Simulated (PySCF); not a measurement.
**C2H9NSi2: NMR shifts at several levels of theory**

Aim: compute the NMR shifts of C2H9NSi2 (`C=N[SiH2]C[SiH3]`) at several levels, and see how far they spread and what each costs.

The runs use PySCF 2.14.0, with density-fitted response routines of our own; the level of theory stands in each step. All values are computed, except where a source is named. Atoms are numbered from 0 throughout.

### 1 The molecule as given

14 atoms, charge 0, multiplicity 1; geometry from: GFN2-xTB. The atoms were then displaced at random by about 0.01 Å, so the start is not that level's minimum.

Bonds of the start (Å): C0–N1 1.22, N1–Si2 1.72, Si2–C3 1.95, C3–Si4 1.88, C0–H5 1.13, C0–H6 1.07, Si2–H7 1.46, Si2–H8 1.46, C3–H9 1.06, C3–H10 1.10, Si4–H11 1.47, Si4–H12 1.44, Si4–H13 1.47.

### 2 Optimising the geometry at PBE0-D3(BJ)/def2-SVP

The job: settings as JSON, then the geometry in Å.

```
{"job": {"xc": "PBE0", "basis": "def2-SVP", "d3": "d3bj", "grid": 1, "shake": 0.01, "kind": "geom"}, "charge": 0, "multiplicity": 1}
C     -2.430580    -0.258390     0.815520
N     -1.394760    -0.352680     0.168840
Si    -0.672250     0.526350    -1.125320
C      1.008990     1.191000    -0.401210
Si     2.011940    -0.075230     0.562660
H     -3.212280     0.543510     0.635520
H     -2.663980    -0.941440     1.608790
H     -0.425700    -0.504180    -2.130060
H     -1.426950     1.650240    -1.670610
H      1.565860     1.574170    -1.215870
H      0.756350     2.039410     0.256180
H      1.324120    -0.485120     1.796170
H      2.288980    -1.217200    -0.277450
H      3.263090     0.574510     0.969100
```

Command:

```
OMP_NUM_THREADS=1 python probes_run.py task.json out
```

One launch serves the whole session: the jobs run in the order shown.

The log of the run:

```text
step   0  E = -714.66110129  max force = 0.047459
step   1  E = -714.66934792  max force = 0.011905
step   2  E = -714.67081413  max force = 0.004791
step   3  E = -714.67114121  max force = 0.004310
step   4  E = -714.67130858  max force = 0.003309
step   5  E = -714.67136929  max force = 0.002374
step   6  E = -714.67144594  max force = 0.000630
step   7  E = -714.67147154  max force = 0.000514
step   8  E = -714.67148398  max force = 0.000462
step   9  E = -714.67149795  max force = 0.000391
optimisation converged
```

It took 47 s on 1 thread of Arm Neoverse V2, shared host; peak memory 0.51 GiB.

The steps of the relaxation:

```
step  energy from step 0 (eV)  largest force component (eV/Å)
   0                   0.0000                          2.4404
   1                  -0.2244                          0.6122
   2                  -0.2643                          0.2464
   3                  -0.2732                          0.2216
   4                  -0.2778                          0.1702
   5                  -0.2794                          0.1221
   6                  -0.2815                          0.0324
   7                  -0.2822                          0.0264
   8                  -0.2825                          0.0238
   9                  -0.2829                          0.0201
```

Close pairs (by a distance rule), those that changed most:

```
   bond  before (Å)  after (Å)  change (Å)
 Si2–C3       1.947      1.871      -0.076
Si4–H12       1.445      1.495      +0.050
 Si2–H8       1.459      1.504      +0.045
  C3–H9       1.059      1.103      +0.045
  C0–N1       1.225      1.261      +0.036
 N1–Si2       1.723      1.759      +0.036
  C0–H6       1.073      1.106      +0.034
 Si2–H7       1.460      1.493      +0.032
```

The final coordinates are the input of the step that follows.

```
                         at the end point                value
  point group (found at 0.08 Å tolerance)                   C1
rotational constants (GHz, main isotopes)  5.150, 1.697, 1.387
                        dipole moment (D)                 1.79
```

### 3 Nuclear shieldings: PBE0/6-31G*

The job: settings as JSON, then the geometry in Å.

```
{"job": {"kind": "nmr", "xc": "PBE0", "basis": "6-31G*", "pop": true}, "charge": 0, "multiplicity": 1}
C     -2.361873    -0.562690     0.802626
N     -1.192281    -0.571768     0.331898
Si    -0.623130     0.380053    -1.033724
C      0.874144     1.343064    -0.457831
Si     2.063648     0.338698     0.610151
H     -3.198027     0.051742     0.400848
H     -2.623051    -1.194352     1.672670
H     -0.227290    -0.587770    -2.098982
H     -1.698816     1.285975    -1.567864
H      1.413483     1.718668    -1.343949
H      0.547207     2.225590     0.117863
H      1.489372     0.098883     1.965718
H      2.366003    -0.974543    -0.036743
H      3.352006     1.084454     0.771482
```

With the program's defaults for keys left out, this is: GIAO PBE0/6-31G* NMR shielding, non-relativistic, gas phase.

The log of the run:

```text
coarse grid: 12064 points
cycle   1  E = -714.9039526174  dE =  1.227e-01  |g| = 4.609e-01  |ddm| = 3.195e+00
cycle   2  E = -714.8202273649  dE =  8.373e-02  |g| = 7.464e-01  |ddm| = 1.100e+00
cycle   3  E = -714.9545122012  dE = -1.343e-01  |g| = 1.093e-01  |ddm| = 7.336e-01
cycle   4  E = -714.9571362803  dE = -2.624e-03  |g| = 3.398e-02  |ddm| = 1.031e-01
cycle   5  E = -714.9574246255  dE = -2.883e-04  |g| = 6.265e-03  |ddm| = 3.506e-02
cycle   6  E = -714.9574356775  dE = -1.105e-05  |g| = 1.807e-03  |ddm| = 8.734e-03
cycle   7  E = -714.9574365552  dE = -8.777e-07  |g| = 3.236e-04  |ddm| = 2.130e-03
final grid: 105608 points
cycle   8  E = -714.8996219589  dE = -1.138e-05  |g| = 6.021e-03  |ddm| = 1.362e-02
cycle   9  E = -714.8996171381  dE =  4.821e-06  |g| = 7.525e-03  |ddm| = 1.312e-02
cycle  10  E = -714.8996314758  dE = -1.434e-05  |g| = 1.158e-03  |ddm| = 7.441e-03
cycle  11  E = -714.8996317910  dE = -3.152e-07  |g| = 1.699e-04  |ddm| = 9.506e-04
cycle  12  E = -714.8996317967  dE = -5.659e-09  |g| = 6.610e-05  |ddm| = 1.867e-04
cycle  13  E = -714.8996317978  dE = -1.169e-09  |g| = 1.501e-05  |ddm| = 7.446e-05
cycle  14  E = -714.8996317979  dE = -5.934e-11  |g| = 2.406e-06  |ddm| = 1.872e-05
converged SCF energy = -714.8996317979

GIAO shielding tensors (ppm)
atom      isotropic    diamagn.    paramagn.     s11        s22        s33       span
  0 C       33.451     254.991    -221.540    -54.111     19.762    134.701    188.812
  1 N     -106.981     325.064    -432.046   -464.990   -139.811    283.856    748.846
  2 Si     415.381     883.089    -467.708    369.672    420.257    456.215     86.543
  3 C      204.247     249.814     -45.567    196.024    203.156    213.559     17.534
  4 Si     457.205     881.253    -424.048    440.992    442.607    488.017     47.025
  5 H       23.449      28.918      -5.468     21.482     22.630     26.236      4.755
  6 H       23.573      29.051      -5.478     22.632     23.356     24.730      2.098
  7 H       26.592      30.432      -3.840     24.177     24.659     30.941      6.764
  8 H       26.731      29.941      -3.210     23.678     24.963     31.552      7.875
  9 H       32.242      29.157       3.085     27.258     29.221     40.246     12.988
 10 H       32.038      30.018       2.020     27.327     29.314     39.473     12.146
 11 H       27.790      30.033      -2.243     24.180     26.426     32.765      8.586
 12 H       27.520      29.843      -2.324     24.504     26.012     32.043      7.539
 13 H       27.703      28.630      -0.927     24.349     25.763     32.997      8.648
```

It took 7.3 s on 1 thread of Arm Neoverse V2, shared host; peak memory 0.55 GiB.

The references, computed at this level on geometries of the same kind, shield at (ppm): ¹H TMS 31.96, ¹³C TMS 194.1, ²⁹Si TMS 418.1, ¹⁵N NH3 259.4. Their shielding less the atom's gives the shift. The references are single molecules in the gas phase, so shifts against H2O, NH3, PH3, H3PO4 or CFCl3 are not on the usual liquid scales and can be off by tens of ppm. Atoms listed in one row are averaged.

```
        atoms                            environment  σ (ppm)  δ (ppm)
           C0                             C=N carbon     33.5    160.7
           C3                 sp3 CH2 bonded to 2 Si    204.2    -10.1
           H5               hydrogen on a C=N carbon    23.45     8.51
           H6               hydrogen on a C=N carbon    23.57     8.39
       H7, H8   hydrogen on a silicon bonded to C, N    26.66     5.30
H11, H12, H13      hydrogen on a silicon bonded to C    27.67     4.29
      H9, H10  hydrogen on an sp3 CH2 bonded to 2 Si    32.14    -0.18
           N1                         imine nitrogen   -107.0    366.4
          Si2            silicon bonded to C, N, 2 H    415.4      2.7
          Si4               silicon bonded to C, 3 H    457.2    -39.1
```

The run also stored atomic charges by several schemes (e):

```
atoms  Mulliken    IAO  Hirshfeld  ESP fit
   C0     -0.15  -0.07       0.04     0.22
   N1     -0.42  -0.51      -0.23    -0.52
  Si2      0.61   0.87       0.34     0.57
   C3     -0.80  -0.83      -0.23    -0.40
  Si4      0.37   0.58       0.28     0.34
```

Mayer bond orders: C0–N1 1.96, N1–Si2 0.94, Si2–C3 0.95, C3–Si4 0.94.

### 4 Nuclear shieldings: PBE0/6-311+G(2d,p)

Same as in step 3 but for these lines:

```diff
@@ -1,2 +1,2 @@
-{"job": {"kind": "nmr", "xc": "PBE0", "basis": "6-31G*", "pop": true}, "charge": 0, "multiplicity": 1}
+{"job": {"kind": "nmr", "xc": "PBE0", "basis": "6-311+G(2d,p)", "pop": true}, "charge": 0, "multiplicity": 1}
 C     -2.361873    -0.562690     0.802626
```

Method: GIAO PBE0/6-311+G(2d,p) NMR shielding, non-relativistic, gas phase.

The log of the run:

```text
coarse grid: 12064 points
cycle   1  E = -714.9484522660  dE =  9.848e-02  |g| = 4.888e-01  |ddm| = 2.819e+00
cycle   2  E = -714.8574694395  dE =  9.098e-02  |g| = 7.837e-01  |ddm| = 1.024e+00
cycle   3  E = -714.9982964367  dE = -1.408e-01  |g| = 1.316e-01  |ddm| = 7.291e-01
cycle   4  E = -715.0015880101  dE = -3.292e-03  |g| = 4.371e-02  |ddm| = 9.935e-02
cycle   5  E = -715.0020390776  dE = -4.511e-04  |g| = 8.572e-03  |ddm| = 3.967e-02
cycle   6  E = -715.0020555604  dE = -1.648e-05  |g| = 2.436e-03  |ddm| = 9.126e-03
cycle   7  E = -715.0020570870  dE = -1.527e-06  |g| = 4.846e-04  |ddm| = 2.376e-03
final grid: 105608 points
cycle   8  E = -715.0014632202  dE = -2.681e-05  |g| = 5.918e-03  |ddm| = 3.137e-02
cycle   9  E = -715.0014584334  dE =  4.787e-06  |g| = 7.412e-03  |ddm| = 1.057e-02
cycle  10  E = -715.0014713136  dE = -1.288e-05  |g| = 1.190e-03  |ddm| = 6.211e-03
cycle  11  E = -715.0014716208  dE = -3.072e-07  |g| = 2.712e-04  |ddm| = 8.915e-04
cycle  12  E = -715.0014716362  dE = -1.532e-08  |g| = 7.369e-05  |ddm| = 2.473e-04
cycle  13  E = -715.0014716375  dE = -1.371e-09  |g| = 2.221e-05  |ddm| = 7.913e-05
cycle  14  E = -715.0014716377  dE = -1.213e-10  |g| = 3.545e-06  |ddm| = 1.965e-05
converged SCF energy = -715.0014716377

GIAO shielding tensors (ppm)
atom      isotropic    diamagn.    paramagn.     s11        s22        s33       span
  0 C       13.822     254.551    -240.730    -82.963     -0.357    124.784    207.747
  1 N     -148.954     317.739    -466.693   -532.115   -188.467    273.720    805.836
  2 Si     360.183     878.852    -518.670    310.042    361.852    408.655     98.612
  3 C      195.272     245.571     -50.298    187.176    194.123    204.518     17.342
  4 Si     412.181     879.245    -467.065    390.437    393.906    452.199     61.762
  5 H       22.595      29.620      -7.025     20.512     22.091     25.180      4.669
  6 H       22.789      30.282      -7.493     21.917     22.468     23.982      2.065
  7 H       26.243      29.514      -3.271     23.965     24.450     30.314      6.350
  8 H       26.267      29.256      -2.988     23.431     24.509     30.862      7.431
  9 H       31.501      29.520       1.981     27.087     28.706     38.711     11.625
 10 H       31.312      30.273       1.039     27.087     28.778     38.070     10.984
 11 H       27.277      29.135      -1.858     23.921     25.860     32.050      8.130
 12 H       27.082      28.885      -1.804     24.142     25.494     31.610      7.467
 13 H       27.166      28.222      -1.056     23.999     25.133     32.366      8.367
```

Run time: 19 s. Hardware: 1 thread of Arm Neoverse V2, shared host; peak memory 0.94 GiB.

Key values: δ C0 172.6, C3 -8.8, N1 410.8, Si2 -15.7, H5 8.92, H6 8.72 ppm.

### 5 NMR shieldings: PBE0/def2-SVP

Same as in step 4 but for these lines:

```diff
@@ -1,2 +1,2 @@
-{"job": {"kind": "nmr", "xc": "PBE0", "basis": "6-311+G(2d,p)", "pop": true}, "charge": 0, "multiplicity": 1}
+{"job": {"kind": "nmr", "xc": "PBE0", "basis": "def2-SVP", "pop": true}, "charge": 0, "multiplicity": 1}
 C     -2.361873    -0.562690     0.802626
```

Level: GIAO PBE0/def2-SVP NMR shielding, non-relativistic, gas phase.

The log of the run:

```text
coarse grid: 12064 points
cycle   1  E = -714.5232510292  dE =  9.073e-02  |g| = 4.464e-01  |ddm| = 3.510e+00
cycle   2  E = -714.4415198089  dE =  8.173e-02  |g| = 7.337e-01  |ddm| = 1.105e+00
cycle   3  E = -714.5704861973  dE = -1.290e-01  |g| = 1.048e-01  |ddm| = 7.228e-01
cycle   4  E = -714.5728658552  dE = -2.380e-03  |g| = 3.515e-02  |ddm| = 1.082e-01
cycle   5  E = -714.5731766630  dE = -3.108e-04  |g| = 6.394e-03  |ddm| = 3.664e-02
cycle   6  E = -714.5731883307  dE = -1.167e-05  |g| = 1.923e-03  |ddm| = 9.658e-03
cycle   7  E = -714.5731893230  dE = -9.924e-07  |g| = 3.775e-04  |ddm| = 2.421e-03
final grid: 105608 points
cycle   8  E = -714.6604407702  dE = -1.031e-05  |g| = 5.505e-03  |ddm| = 1.611e-02
cycle   9  E = -714.6604362931  dE =  4.477e-06  |g| = 6.964e-03  |ddm| = 1.263e-02
cycle  10  E = -714.6604486540  dE = -1.236e-05  |g| = 1.125e-03  |ddm| = 7.265e-03
cycle  11  E = -714.6604489498  dE = -2.958e-07  |g| = 1.594e-04  |ddm| = 9.269e-04
cycle  12  E = -714.6604489551  dE = -5.252e-09  |g| = 5.987e-05  |ddm| = 1.850e-04
cycle  13  E = -714.6604489561  dE = -9.718e-10  |g| = 1.319e-05  |ddm| = 7.187e-05
converged SCF energy = -714.6604489561

GIAO shielding tensors (ppm)
atom      isotropic    diamagn.    paramagn.     s11        s22        s33       span
  0 C       28.807     253.230    -224.423    -60.268     10.463    136.226    196.494
  1 N     -125.295     323.439    -448.734   -507.310   -155.995    287.419    794.728
  2 Si     432.369     882.614    -450.245    385.277    432.534    479.297     94.020
  3 C      204.756     250.318     -45.562    196.829    203.056    214.383     17.554
  4 Si     477.063     879.586    -402.522    456.668    459.018    515.503     58.835
  5 H       22.952      29.547      -6.596     20.881     22.390     25.584      4.702
  6 H       23.104      29.639      -6.535     22.025     22.895     24.390      2.365
  7 H       26.307      30.328      -4.021     23.907     24.384     30.630      6.723
  8 H       26.382      30.014      -3.631     23.420     24.515     31.212      7.792
  9 H       31.577      29.778       1.799     26.848     28.514     39.369     12.521
 10 H       31.357      30.842       0.516     26.864     28.627     38.581     11.717
 11 H       27.357      29.773      -2.416     23.795     25.913     32.364      8.569
 12 H       27.109      29.566      -2.457     24.129     25.495     31.702      7.573
 13 H       27.215      28.238      -1.022     23.899     25.133     32.614      8.715
```

Run time: 8.5 s. Hardware: 1 thread of Arm Neoverse V2, shared host; peak memory 0.67 GiB.

In short: δ C0 164.9, C3 -11.0, N1 395.1, Si2 -25.2, H5 8.39, H6 8.24 ppm.

### 6 NMR shieldings: PBE0/def2-TZVP

Same as in step 5 but for these lines:

```diff
@@ -1,2 +1,2 @@
-{"job": {"kind": "nmr", "xc": "PBE0", "basis": "def2-SVP", "pop": true}, "charge": 0, "multiplicity": 1}
+{"job": {"kind": "nmr", "xc": "PBE0", "basis": "def2-TZVP", "pop": true}, "charge": 0, "multiplicity": 1}
 C     -2.361873    -0.562690     0.802626
```

With the program's defaults for keys left out, this is: GIAO PBE0/def2-TZVP NMR shielding, non-relativistic, gas phase.

The log of the run:

```text
coarse grid: 12064 points
cycle   1  E = -714.9685632750  dE =  1.004e-01  |g| = 4.857e-01  |ddm| = 2.645e+00
cycle   2  E = -714.8754753780  dE =  9.309e-02  |g| = 7.917e-01  |ddm| = 9.409e-01
cycle   3  E = -715.0198601361  dE = -1.444e-01  |g| = 1.252e-01  |ddm| = 6.442e-01
cycle   4  E = -715.0228835180  dE = -3.023e-03  |g| = 4.251e-02  |ddm| = 8.735e-02
cycle   5  E = -715.0233091595  dE = -4.256e-04  |g| = 8.146e-03  |ddm| = 3.125e-02
cycle   6  E = -715.0233246289  dE = -1.547e-05  |g| = 2.374e-03  |ddm| = 7.165e-03
cycle   7  E = -715.0233260623  dE = -1.433e-06  |g| = 4.914e-04  |ddm| = 2.155e-03
final grid: 105608 points
cycle   8  E = -715.0149377526  dE = -2.747e-05  |g| = 6.169e-03  |ddm| = 2.834e-02
cycle   9  E = -715.0149329857  dE =  4.767e-06  |g| = 7.556e-03  |ddm| = 1.010e-02
cycle  10  E = -715.0149463363  dE = -1.335e-05  |g| = 1.156e-03  |ddm| = 5.788e-03
cycle  11  E = -715.0149466193  dE = -2.830e-07  |g| = 3.162e-04  |ddm| = 7.943e-04
cycle  12  E = -715.0149466405  dE = -2.127e-08  |g| = 7.188e-05  |ddm| = 2.043e-04
cycle  13  E = -715.0149466418  dE = -1.270e-09  |g| = 2.445e-05  |ddm| = 6.780e-05
cycle  14  E = -715.0149466419  dE = -1.442e-10  |g| = 3.776e-06  |ddm| = 1.882e-05
converged SCF energy = -715.0149466419

GIAO shielding tensors (ppm)
atom      isotropic    diamagn.    paramagn.     s11        s22        s33       span
  0 C       12.298     253.360    -241.063    -85.689     -1.975    124.556    210.245
  1 N     -152.571     318.746    -471.318   -540.233   -192.459    274.978    815.211
  2 Si     348.785     877.804    -529.019    298.397    350.432    397.525     99.128
  3 C      196.087     241.840     -45.753    187.720    194.514    206.028     18.308
  4 Si     400.260     878.873    -478.613    376.747    382.037    441.996     65.249
  5 H       22.585      29.195      -6.610     20.518     22.129     25.108      4.590
  6 H       22.804      29.523      -6.719     21.902     22.475     24.035      2.132
  7 H       26.207      30.300      -4.093     23.929     24.498     30.193      6.264
  8 H       26.215      29.951      -3.736     23.435     24.474     30.736      7.301
  9 H       31.520      28.317       3.204     27.218     28.673     38.670     11.452
 10 H       31.355      29.094       2.261     27.299     28.765     38.001     10.702
 11 H       27.242      29.616      -2.374     23.959     25.813     31.955      7.996
 12 H       27.032      29.557      -2.525     24.167     25.416     31.513      7.345
 13 H       27.115      28.321      -1.206     24.040     25.040     32.265      8.225
```

It took 23 s on 1 thread of Arm Neoverse V2, shared host; peak memory 1.1 GiB.

This run: δ C0 174.4, C3 -9.4, N1 418.5, Si2 -17.2, H5 8.90, H6 8.68 ppm.

### 7 Nuclear shieldings: PBE0/cc-pVDZ

Same as in step 6 but for these lines:

```diff
@@ -1,2 +1,2 @@
-{"job": {"kind": "nmr", "xc": "PBE0", "basis": "def2-TZVP", "pop": true}, "charge": 0, "multiplicity": 1}
+{"job": {"kind": "nmr", "xc": "PBE0", "basis": "cc-pVDZ", "pop": true}, "charge": 0, "multiplicity": 1}
 C     -2.361873    -0.562690     0.802626
```

With the program's defaults for keys left out, this is: GIAO PBE0/cc-pVDZ NMR shielding, non-relativistic, gas phase.

The log of the run:

```text
coarse grid: 12064 points
cycle   1  E = -714.8724807866  dE =  1.673e-01  |g| = 4.503e-01  |ddm| = 6.414e+00
cycle   2  E = -714.7894549384  dE =  8.303e-02  |g| = 7.391e-01  |ddm| = 1.700e+00
cycle   3  E = -714.9204041405  dE = -1.309e-01  |g| = 1.063e-01  |ddm| = 1.003e+00
cycle   4  E = -714.9228650176  dE = -2.461e-03  |g| = 3.453e-02  |ddm| = 1.950e-01
cycle   5  E = -714.9231650682  dE = -3.001e-04  |g| = 6.560e-03  |ddm| = 6.082e-02
cycle   6  E = -714.9231776680  dE = -1.260e-05  |g| = 1.964e-03  |ddm| = 1.756e-02
cycle   7  E = -714.9231787124  dE = -1.044e-06  |g| = 3.838e-04  |ddm| = 4.097e-03
final grid: 105608 points
cycle   8  E = -714.9390540223  dE = -9.374e-06  |g| = 6.019e-03  |ddm| = 3.857e-02
cycle   9  E = -714.9390489453  dE =  5.077e-06  |g| = 7.532e-03  |ddm| = 2.329e-02
cycle  10  E = -714.9390635614  dE = -1.462e-05  |g| = 1.164e-03  |ddm| = 1.285e-02
cycle  11  E = -714.9390638746  dE = -3.132e-07  |g| = 1.937e-04  |ddm| = 1.617e-03
cycle  12  E = -714.9390638827  dE = -8.030e-09  |g| = 6.377e-05  |ddm| = 3.417e-04
cycle  13  E = -714.9390638837  dE = -1.079e-09  |g| = 1.652e-05  |ddm| = 1.290e-04
cycle  14  E = -714.9390638838  dE = -7.390e-11  |g| = 2.884e-06  |ddm| = 4.099e-05
converged SCF energy = -714.9390638838

GIAO shielding tensors (ppm)
atom      isotropic    diamagn.    paramagn.     s11        s22        s33       span
  0 C       31.072     254.080    -223.008    -60.123     16.352    136.986    197.109
  1 N     -120.473     320.631    -441.104   -495.121   -151.102    284.802    779.923
  2 Si     435.075     885.057    -449.982    390.644    435.708    478.871     88.228
  3 C      206.297     243.401     -37.105    198.506    204.861    215.523     17.018
  4 Si     480.187     881.849    -401.662    462.784    464.174    513.602     50.818
  5 H       22.581      29.499      -6.919     20.456     21.935     25.350      4.894
  6 H       22.756      29.714      -6.958     21.808     22.497     23.962      2.154
  7 H       26.292      30.680      -4.389     23.803     24.282     30.790      6.986
  8 H       26.319      30.316      -3.997     23.230     24.368     31.360      8.130
  9 H       31.386      28.453       2.932     26.753     28.472     38.932     12.179
 10 H       31.178      29.538       1.640     26.727     28.563     38.243     11.516
 11 H       27.357      30.052      -2.695     23.703     25.804     32.563      8.860
 12 H       27.118      29.887      -2.769     23.982     25.477     31.896      7.914
 13 H       27.212      28.315      -1.103     23.817     25.038     32.782      8.966
```

It took 9.6 s on 1 thread of Arm Neoverse V2, shared host; peak memory 0.69 GiB.

This run: δ C0 165.7, C3 -9.5, N1 393.6, Si2 -16.5, H5 8.71, H6 8.53 ppm.

(Part 1 of 2 ends here.)
